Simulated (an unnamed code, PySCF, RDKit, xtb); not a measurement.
# C2H7OSc: which of the isomers drawn lies lowest?

A sample of isomers of C2H7OSc is drawn. Aim: find which of them has the lowest free energy at 298.15 K, then its properties. The sample is small against all isomers, and the most stable one of this formula need not be in it. One structure proposed beforehand is put among the starts (marked given), to see whether the search confirms or beats it.

The funnel: GFN2-xTB relaxations, single points with a density functional, relaxations at PBE0-D4/def2-SVP, harmonic vibrations, and a last energy at a higher level. All values are calculated.

1 further run of the same task is left out (set aside as unsound or not needed).

## Step 1: Drawing up candidates

Isomers were drawn by moving bonds and hydrogen atoms under normal valences; this is a sample, not all of them. O–O, O–halogen and N–halogen bonds and N–N–N chains are not drawn. That gives 1 candidate.

```tsv
label	SMILES	spin
c556	[CH3][Sc]([CH3])[OH]	singlet
```

Candidates are built by distance geometry, with a force field where one applies, in up to four conformers (letters a to d). 6 more come from a given structure, shaken or with two atoms exchanged.

## Step 2: First filter: tight binding

All 8 starts are relaxed the same way. One of them, c556b (drawn by moving bonds, embedded by distance geometry and UFF), in full:

start.xyz

```xyz
11
c556b
C      1.672908     0.329686    -0.599188
C     -0.232677    -0.242641     1.263592
O      2.726203    -1.371822     2.024404
Sc     1.807293     0.059125     1.423591
H      2.522409     0.828724    -0.117376
H      2.051745    -0.646390    -1.001989
H      1.260388     0.948517    -1.419068
H     -0.398291    -1.356913     1.312861
H     -1.240832     0.202452     0.906408
H     -0.013125     0.176442     2.240056
H      2.317348    -2.108545     1.488742
```

Run with:

```
$ xtb start.xyz --gfn 2 --opt
```

What it wrote (excerpt; [...] marks lines left out):

```text
* xtb version 6.7.1
[...]
          :  # basis functions                  29          :
[...]
          :  # electrons                        24          :
[...]
          :  Hamiltonian                  GFN2-xTB          :
[...]
          :  net charge                          0          :
          :  unpaired electrons                  0          :
[...]
   *** convergence criteria satisfied after 17 iterations ***
[...]
   *** GEOMETRY OPTIMIZATION CONVERGED AFTER 43 ITERATIONS ***
[...]
   *** convergence criteria satisfied after 3 iterations ***
[...]
         ::                     SUMMARY                     ::
         :::::::::::::::::::::::::::::::::::::::::::::::::::::
         :: total energy             -12.899748666402 Eh    ::
         :: gradient norm              0.000517761895 Eh/a0 ::
         :: HOMO-LUMO gap              1.656928778594 eV    ::
         ::.................................................::
         :: SCC energy               -13.024589611510 Eh    ::
         :: -> isotropic ES            0.099009317119 Eh    ::
         :: -> anisotropic ES         -0.002328100060 Eh    ::
         :: -> anisotropic XC         -0.024448096049 Eh    ::
         :: -> dispersion             -0.004178104758 Eh    ::
         :: repulsion energy           0.124840945108 Eh    ::
         :: add. restraining           0.000000000000 Eh    ::
         :: total charge              -0.000000000000 e     ::
         :::::::::::::::::::::::::::::::::::::::::::::::::::::
[...]
        12        2.0000           -0.3384913              -9.2108 (HOMO)
        13                         -0.2776003              -7.5539 (LUMO)
[...]
     #   Z          covCN         q      C6AA      α(0)
     1   6          3.546    -0.275    27.430     7.664
     2   6          3.546    -0.275    27.427     7.663
     3   8          1.511    -0.715    28.217     7.164
     4  21          2.266     0.696   192.207    31.093
     5   1          0.923     0.058     2.228     2.334
     6   1          0.923     0.060     2.203     2.321
     7   1          0.923     0.037     2.489     2.467
     8   1          0.922     0.060     2.203     2.321
     9   1          0.923     0.037     2.488     2.467
    10   1          0.922     0.058     2.225     2.333
    11   1          0.808     0.261     0.852     1.450
[...]
     #   Z sym  total        # sym  WBO       # sym  WBO       # sym  WBO
 ---------------------------------------------------------------------------
     1   6      3.820 --     7      0.947     6      0.920     5      0.920
                             4      0.865     2      0.112
     2   6      3.820 --     9      0.947    10      0.920     8      0.920
                             4      0.865     1      0.112
     3   8      1.864 --    11      0.907     4      0.851
     4  21      2.973 --     2      0.865     1      0.865     3      0.851
     5   1      0.995 --     1      0.920
     6   1      0.995 --     1      0.920
     7   1      0.998 --     1      0.947
     8   1      0.995 --     2      0.920
     9   1      0.998 --     2      0.947
    10   1      0.995 --     2      0.920
    11   1      0.932 --     3      0.907
[...]
molecular dipole:
                 x           y           z       tot (Debye)
 q only:       -0.485       0.481      -0.374
   full:       -0.222       0.219      -0.172       0.905
molecular quadrupole (traceless):
[...]
          | TOTAL ENERGY              -12.899748666402 Eh   |
          | GRADIENT NORM               0.000517761895 Eh/α |
          | HOMO-LUMO GAP               1.656928778594 eV   |
           -------------------------------------------------
[...]
```

## Step 3: The minima found

8 of the 8 relaxations converged; 5 ended on a minimum already found. 3 distinct structures remain:

```tsv
label	start	SMILES after	spin	energy (kcal/mol)
c430	altered	[CH3][C]([OH])[ScH3] ‡	singlet	0.0
c556b	drawn	[CH3][Sc]([CH3])[OH]	singlet	50.9
c452	altered	[CH3][Sc]([CH3])[OH]	singlet	51.0
```

‡ marks the bonded skeleton alone, with all bonds drawn single: no Lewis structure was assigned that passes a check against the bond lengths.

## Step 4: Second filter: single points

A choice of the minima (the low ones first, few conformers of a pattern, up to a cap) and the lowest that fell apart get a single point at r2SCAN-D4/def2-SVP on the tight-binding geometry, and one at HF/STO-3G for comparison. The lowest singlets are also tried as triplets at the same geometry (label ending in t). The first, c556b:

input.yaml

```yaml
crystal:
  periodic: [false, false, false]
  atoms:
    - {symbol: C, position_ang: [2.396602, 0.506421, -1.082898]}
    - {symbol: C, position_ang: [-0.812799, -0.399828, 1.924804]}
    - {symbol: O, position_ang: [2.321168, -1.478974, 1.595964]}
    - {symbol: Sc, position_ang: [1.182575, -0.339155, 0.720057]}
    - {symbol: H, position_ang: [3.277573, 1.083117, -0.745525]}
    - {symbol: H, position_ang: [2.827943, -0.311009, -1.690362]}
    - {symbol: H, position_ang: [1.896231, 1.162418, -1.810622]}
    - {symbol: H, position_ang: [-1.173343, -1.438950, 2.042768]}
    - {symbol: H, position_ang: [-1.685377, 0.159474, 1.555955]}
    - {symbol: H, position_ang: [-0.670601, -0.046539, 2.963271]}
    - {symbol: H, position_ang: [2.913397, -2.078341, 2.048619]}
basis:
  gaussian: {orbitals: def2-SVP}
hamiltonian: {xc: {name: r2SCAN}, dispersion: d4}
scf: {lower_state_search: "off"}
output: {orbitals: {seedname: orbitals}}
```

Run with:

```
$ dft run input.yaml --threads 2 --pin off --max-ram 5220MiB --events-out events.jsonl --progress --plain --runs-dir runs
```

What it wrote (excerpt; [...] marks lines left out):

```text
Warning: RAYON_NUM_THREADS=2 ignored (pool sized by the plan → 2); use --threads N
Functional definition: r2SCAN
  name "r2SCAN"
[...]
1247 factors; their error is unknown
[...]
mean field -24926.89421671 eV, -916.0464664083 hartree, gradient 4.6e-6 eV, S^2 0.000000; 0 other end points of the search recorded, 0 dependent functions left out
reference -24926.89424052 eV, -916.0464672835 hartree; 24, 24 occupied and 84, 84 virtual orbitals, 1247 factors
Total energy: -24926.93432748 eV, -916.0479404519 hartree
Checks for a lower state left out: stability, starts, cluster_reference, orbital_swaps, neighbouring_geometries, increment
```

Run time: 2.3 s. Hardware: 2 threads of Arm Neoverse V2, shared host.

Relative energies in kcal/mol, each column from its lowest structure that stays in one piece:

```tsv
label	SMILES	spin	GFN2-xTB	HF/STO-3G	r2SCAN-D4/def2-SVP
c556b	[CH3][Sc]([CH3])[OH]	singlet	50.9	0.0	0.0
c452	[CH3][Sc]([CH3])[OH]	singlet	51.0	0.2	0.2
c556bt	[CH3][Sc]([CH3])[OH]	triplet	–	–	55.3
c430	[CH3][C]([OH])[ScH3] ‡	singlet	0.0	118.3	110.0
c430t	[CH3][C]([OH])[ScH3] ‡	triplet	–	–	162.6
```

‡ marks the bonded skeleton alone, with all bonds drawn single: no Lewis structure was assigned that passes a check against the bond lengths.

## Step 5: Refinement at PBE0-D4/def2-SVP

3 candidates are relaxed at PBE0-D4/def2-SVP (chosen among the lowest in one piece, with other spins of them). The first, c556b:

input.yaml

```yaml
crystal:
  periodic: [false, false, false]
  atoms:
    - symbol: C
      position_ang: [2.396602, 0.506421, -1.082898]
    - symbol: C
      position_ang: [-0.812799, -0.399828, 1.924804]
    - symbol: O
      position_ang: [2.321168, -1.478974, 1.595964]
    - symbol: Sc
      position_ang: [1.182575, -0.339155, 0.720057]
    - symbol: H
      position_ang: [3.277573, 1.083117, -0.745525]
    - symbol: H
      position_ang: [2.827943, -0.311009, -1.690362]
    - symbol: H
      position_ang: [1.896231, 1.162418, -1.810622]
    - symbol: H
      position_ang: [-1.173343, -1.438950, 2.042768]
    - symbol: H
      position_ang: [-1.685377, 0.159474, 1.555955]
    - symbol: H
      position_ang: [-0.670601, -0.046539, 2.963271]
    - symbol: H
      position_ang: [2.913397, -2.078341, 2.048619]
basis:
  gaussian:
    orbitals: def2-SVP
hamiltonian:
  xc: pbe0
  dispersion: d4
scf:
  lower_state_search: "off"
relax:
  f_tol: 0.003
```

Run with:

```
$ dft run input.yaml --threads 2 --pin off --max-ram 5220MiB --events-out events.jsonl --progress --plain --runs-dir runs
```

What it wrote (excerpt; [...] marks lines left out):

```text
Warning: RAYON_NUM_THREADS=2 ignored (pool sized by the plan → 2); use --threads N
[...]
Functional definition: PBE0
  name "PBE0"
[...]
1238 factors; integrals over basis functions are off by at most 3.8e-4 eV
[...]
mean field -24920.00228153 eV, -915.7931924620 hartree, gradient 3.2e-6 eV, S^2 0.000000; 0 other end points of the search recorded, 0 dependent functions left out
[...]
reference -24920.00233692 eV, -915.7931944977 hartree; 24, 24 occupied and 84, 84 virtual orbitals, 1238 factors
relax step   1: F+E_penalty+E_count = -24920.13443215 eV  Δ(F+E_penalty+E_count) = +0.000e0 eV  max|allowed force component| = 6.975e-1 eV/Å  Δτ_max = 0.0000 Å  (16 SCF iters, accepted)
[...]
relax step   3: F+E_penalty+E_count = -24920.48486481 eV  Δ(F+E_penalty+E_count) = -7.006e-2 eV  max|allowed force component| = 3.694e-1 eV/Å  Δτ_max = 0.1939 Å  (20 SCF iters, accepted)
[...]
Atom 2 at     2.605364    -1.729916     1.820544 Å, force     0.000084     0.000406     0.000185 eV/Å
Atom 3 at     1.466927    -0.573542     0.953603 Å, force     0.000067    -0.000443    -0.000030 eV/Å
Atom 4 at     2.945782     1.161443    -0.694054 Å, force     0.000236    -0.000365     0.000145 eV/Å
Atom 5 at     2.439383    -0.225729    -1.662608 Å, force    -0.000037    -0.000031    -0.000490 eV/Å
Atom 6 at     1.275767     1.069078    -1.297182 Å, force    -0.000002    -0.000138     0.000395 eV/Å
Atom 7 at    -1.161045    -1.241112     1.699831 Å, force    -0.000422    -0.000122    -0.000082 eV/Å
Atom 8 at    -1.155067     0.388145     0.986278 Å, force     0.000365    -0.000023    -0.000026 eV/Å
Atom 9 at    -0.643763     0.140099     2.671132 Å, force     0.000244    -0.000342     0.000107 eV/Å
Atom 10 at     3.191911    -2.345308     2.260655 Å, force    -0.000224     0.000405    -0.000122 eV/Å
Dipole moment:     0.258370    -0.218972     0.209559 e Å
Checks for a lower state left out: stability, starts, cluster_reference, orbital_swaps, neighbouring_geometries, increment
```

Run time: 26 s. Hardware: 2 threads of Arm Neoverse V2, shared host.

Energy change by step (eV): 0.0000, -0.2804, -0.3504, -0.3976, -0.4218, -0.4372, -0.4385, -0.4386, -0.4387, -0.4387.

After the run. Bond lengths: C1–Sc4 2.194 Å, C2–Sc4 2.194 Å, O3–Sc4 1.840 Å, C1–H5 1.107 Å, C1–H6 1.107 Å, C1–H7 1.107 Å, C2–H8 1.107 Å, C2–H9 1.107 Å, C2–H10 1.107 Å, O3–H11 0.957 Å. Some angles: C1–Sc4–C2 118.4°, C1–Sc4–O3 120.8°, C2–Sc4–O3 120.7°, Sc4–C1–H5 112.7°, Sc4–C1–H6 112.7°, Sc4–C1–H7 111.3°, Sc4–C2–H8 112.7°, Sc4–C2–H9 111.3°, Sc4–C2–H10 112.7°, Sc4–O3–H11 178.9°.

## Step 6: Ranking at PBE0-D4/def2-SVP

```tsv
label	spin	r2SCAN-D4/def2-SVP (kcal/mol)	PBE0-D4/def2-SVP, relaxed (kcal/mol)	time	note
c452	singlet	0.2	0.0	1.9 min	same minimum as c556b
c556b	singlet	0.0	0.0	26 s	
c556bt	triplet	55.3	60.6	58 s
```

c452: Bond lengths: C1–Sc4 2.194 Å, C2–Sc4 2.194 Å, O3–Sc4 1.840 Å, C1–H5 1.107 Å, C1–H6 1.107 Å, C1–H7 1.107 Å, C2–H8 1.107 Å, C2–H9 1.107 Å, C2–H10 1.107 Å, O3–H11 0.957 Å. Some angles: C1–Sc4–C2 118.4°, C1–Sc4–O3 120.8°, C2–Sc4–O3 120.7°, Sc4–C1–H5 112.9°, Sc4–C1–H6 112.5°, Sc4–C1–H7 111.3°, Sc4–C2–H8 112.8°, Sc4–C2–H9 112.7°, Sc4–C2–H10 111.3°, Sc4–O3–H11 178.8°.

c556b: Bond lengths: C1–Sc4 2.194 Å, C2–Sc4 2.194 Å, O3–Sc4 1.840 Å, C1–H5 1.107 Å, C1–H6 1.107 Å, C1–H7 1.107 Å, C2–H8 1.107 Å, C2–H9 1.107 Å, C2–H10 1.107 Å, O3–H11 0.957 Å. Some angles: C1–Sc4–C2 118.4°, C1–Sc4–O3 120.8°, C2–Sc4–O3 120.7°, Sc4–C1–H5 112.7°, Sc4–C1–H6 112.7°, Sc4–C1–H7 111.3°, Sc4–C2–H8 112.7°, Sc4–C2–H9 111.3°, Sc4–C2–H10 112.7°, Sc4–O3–H11 178.9°.

c556bt: Bond lengths: C1–Sc4 2.322 Å, C2–Sc4 2.322 Å, O3–Sc4 1.836 Å, C1–H5 1.099 Å, C1–H6 1.099 Å, C1–H7 1.098 Å, C2–H8 1.099 Å, C2–H9 1.098 Å, C2–H10 1.099 Å, O3–H11 0.956 Å. Some angles: C1–Sc4–C2 148.2°, C1–Sc4–O3 105.9°, C2–Sc4–O3 105.9°, Sc4–C1–H5 101.0°, Sc4–C1–H6 101.0°, Sc4–C1–H7 109.1°, Sc4–C2–H8 101.0°, Sc4–C2–H9 109.1°, Sc4–C2–H10 100.9°, Sc4–O3–H11 179.7°.

## Step 7: Vibrations and thermal terms

The lowest few in one piece go on as finalists. Harmonic vibrations at PBE0-D4/def2-SVP test each finalist and give the zero-point energy and the thermal terms. The first, c556b:

input.yaml

```yaml
crystal:
  periodic: [false, false, false]
  atoms:
    - symbol: C
      position_ang: [2.100946, 0.468093, -0.869732]
    - symbol: C
      position_ang: [-0.592836, -0.292617, 1.653564]
    - symbol: O
      position_ang: [2.605364, -1.729916, 1.820544]
    - symbol: Sc
      position_ang: [1.466927, -0.573542, 0.953603]
    - symbol: H
      position_ang: [2.945782, 1.161443, -0.694054]
    - symbol: H
      position_ang: [2.439383, -0.225729, -1.662608]
    - symbol: H
      position_ang: [1.275767, 1.069078, -1.297182]
    - symbol: H
      position_ang: [-1.161045, -1.241112, 1.699831]
    - symbol: H
      position_ang: [-1.155067, 0.388145, 0.986278]
    - symbol: H
      position_ang: [-0.643763, 0.140099, 2.671132]
    - symbol: H
      position_ang: [3.191911, -2.345308, 2.260655]
basis:
  gaussian: {orbitals: def2-SVP}
hamiltonian: {xc: pbe0, dispersion: d4}
phonons: {}
scf: {lower_state_search: off}
```

Run with:

```
$ dft run input.yaml --threads 2 --pin off --max-ram 5220MiB --events-out events.jsonl --progress --plain --runs-dir runs
```

What it wrote (excerpt; [...] marks lines left out):

```text
Warning: RAYON_NUM_THREADS=2 ignored (pool sized by the plan → 2); use --threads N
[... 2 set-up lines as earlier in the session ...]
[...]
1241 factors; integrals over basis functions are off by at most 3.0e-4 eV
[...]
mean field -24920.43644600 eV, -915.8091477120 hartree, gradient 4.4e-6 eV, S^2 0.000000; 0 other end points of the search recorded, 0 dependent functions left out
[...]
reference -24920.43649779 eV, -915.8091496151 hartree; 24, 24 occupied and 84, 84 virtual orbitals, 1241 factors
[...]
1241 factors; integrals over basis functions are off by at most 3.0e-4 eV
mean field -24920.43632243 eV, -915.8091431710 hartree, gradient 2.5e-6 eV, S^2 0.000000; 0 other end points of the search recorded, 0 dependent functions left out
[...]
reference -24920.43637423 eV, -915.8091450743 hartree; 24, 24 occupied and 84, 84 virtual orbitals, 1241 factors
[...]
Atom 4 at     2.945782     1.161443    -0.694054 Å, force     0.000232    -0.000359     0.000144 eV/Å
Atom 5 at     2.439383    -0.225729    -1.662608 Å, force    -0.000051    -0.000016    -0.000476 eV/Å
Atom 6 at     1.275767     1.069078    -1.297182 Å, force    -0.000000    -0.000137     0.000396 eV/Å
Atom 7 at    -1.161045    -1.241112     1.699831 Å, force    -0.000420    -0.000118    -0.000085 eV/Å
Atom 8 at    -1.155067     0.388145     0.986278 Å, force     0.000354    -0.000007    -0.000042 eV/Å
Atom 9 at    -0.643763     0.140099     2.671132 Å, force     0.000239    -0.000336     0.000110 eV/Å
Atom 10 at     3.191911    -2.345308     2.260655 Å, force    -0.000240     0.000422    -0.000134 eV/Å
Dipole moment:     0.258369    -0.218972     0.209559 e Å
Vibrations: 13.71 30.93 38.25 55.68 124.45 150.33 363.56 364.05 391.73 411.94 459.63 508.59 533.83 773.94 1137.62 1143.50 1400.58 1403.98 1404.63 1405.86 3004.36 3005.95 3099.03 3099.44 3103.58 3105.88 4006.69 cm⁻¹, zero-point energy 2.141314 eV
Checks for a lower state left out: stability, starts, cluster_reference, orbital_swaps, neighbouring_geometries, increment
```

Wall time 2.4 min (2 threads of Arm Neoverse V2, shared host).

## Step 8: Zero-point energy and free-energy terms

At 298.15 K and 1 atm, ideal gas, rigid rotor and harmonic oscillator:

```tsv
label	SMILES	spin	point group	lowest mode (cm⁻¹)	zero-point (kcal/mol)	G − E (kcal/mol)
c556b	[CH3][Sc]([CH3])[OH]	singlet	Cs	14	49.4	25.9
c556bt	[CH3][Sc]([CH3])[OH]	triplet	C2v	42	48.2	25.4
```

## Step 9: The final energy

Each finalist gets a single point at CCSD(T)/def2-SVP + MP2/def2-TZVPP - MP2/def2-SVP.

c556b, CCSD(T)/def2-SVP:

input.yaml

```yaml
crystal:
  periodic: [false, false, false]
  atoms:
    - {symbol: C, position_ang: [2.100946, 0.468093, -0.869732]}
    - {symbol: C, position_ang: [-0.592836, -0.292617, 1.653564]}
    - {symbol: O, position_ang: [2.605364, -1.729916, 1.820544]}
    - {symbol: Sc, position_ang: [1.466927, -0.573542, 0.953603]}
    - {symbol: H, position_ang: [2.945782, 1.161443, -0.694054]}
    - {symbol: H, position_ang: [2.439383, -0.225729, -1.662608]}
    - {symbol: H, position_ang: [1.275767, 1.069078, -1.297182]}
    - {symbol: H, position_ang: [-1.161045, -1.241112, 1.699831]}
    - {symbol: H, position_ang: [-1.155067, 0.388145, 0.986278]}
    - {symbol: H, position_ang: [-0.643763, 0.140099, 2.671132]}
    - {symbol: H, position_ang: [3.191911, -2.345308, 2.260655]}
basis:
  gaussian: {orbitals: def2-SVP}
correlation: {method: ccsd_t, frozen_orbitals: {O: 1, C: 1, Sc: 5, H: 0}}
```

Run with:

```
$ dft run input.yaml --threads 2 --pin off --max-ram 5220MiB --events-out events.jsonl --progress --plain --runs-dir runs
```

What it wrote (excerpt; [...] marks lines left out):

```text
Warning: RAYON_NUM_THREADS=2 ignored (pool sized by the plan → 2); use --threads N
Functional definition: HF
  name "HF"
[...]
1137 factors; integrals over basis functions are off by at most 1.1e-3 eV
[...]
mean field -24878.59723622 eV, -914.2715851122 hartree, gradient 4.4e-6 eV, S^2 0.000000; 0 other end points of the search recorded, 0 dependent functions left out
8 core orbitals not correlated: weight in the atoms' cores, before any rotation towards them, 1.000 or more for the frozen orbitals, at most 0.000 for the correlated occupied ones
reference -24878.59723622 eV, -914.2715851122 hartree; 16, 16 occupied and 84, 84 virtual orbitals, 1137 factors
second order -19.16051578 eV of doubles, -0.00000000 eV of singles
cycle   1  -19.98790616 eV  change   -8.3e-1 eV  update   1.0e-1
[...]
cycle  10  -20.56024897 eV  change    2.5e-5 eV  update   2.4e-5
perturbative correction -0.54283647 eV, -0.0199488725 hartree
Total energy: -24899.70032167 eV, -915.0471091982 hartree
```

Wall time 13 s (2 threads of Arm Neoverse V2, shared host); peak memory 0.55 GiB.

## Step 10: c556b at MP2/def2-TZVPP

Edit input.yaml of step 9 so:

```diff
@@ -1 +1,4 @@
+basis:
+  gaussian:
+    orbitals: def2-TZVPP
 crystal:
@@ -14,4 +17,4 @@
     - {symbol: H, position_ang: [3.191911, -2.345308, 2.260655]}
-basis:
-  gaussian: {orbitals: def2-SVP}
-correlation: {method: ccsd_t, frozen_orbitals: {O: 1, C: 1, Sc: 5, H: 0}}
+correlation:
+  method: mp2
+  frozen_orbitals: {O: 1, C: 1, Sc: 5, H: 0}
```

Run with:

```
$ dft run input.yaml --threads 2 --pin off --max-ram 5220MiB --events-out events.jsonl --progress --plain --runs-dir runs
```

What it wrote:

```text
Warning: RAYON_NUM_THREADS=2 ignored (pool sized by the plan → 2); use --threads N
[... 2 set-up lines as earlier in the session ...]
  exchange = exact_x
  correlation = 0
1532 factors; integrals over basis functions are off by at most 1.1e-3 eV
mean field evaluation 1: about -24879.1746 eV, gradient 5.9e1 eV
mean field evaluation 2: about -24879.2537 eV, gradient 5.9e1 eV
mean field evaluation 4: about -24886.2323 eV, gradient 5.1e0 eV
mean field evaluation 8: about -24886.3478 eV, gradient 6.0e-1 eV
mean field -24886.35074108 eV, -914.5565211604 hartree, gradient 8.2e-6 eV, S^2 0.000000; 0 other end points of the search recorded, 0 dependent functions left out
8 core orbitals not correlated: weight in the atoms' cores, before any rotation towards them, 1.000 or more for the frozen orbitals, at most 0.000 for the correlated occupied ones
reference -24886.35074108 eV, -914.5565211604 hartree; 16, 16 occupied and 231, 231 virtual orbitals, 1532 factors
second order -24.74825860 eV of doubles, -0.00000000 eV of singles
Total energy: -24911.09899968 eV, -915.4660028890 hartree
```

It took 6.6 s on 2 threads of Arm Neoverse V2, shared host; peak memory 0.61 GiB.

(Continued in part 2 of 2.)
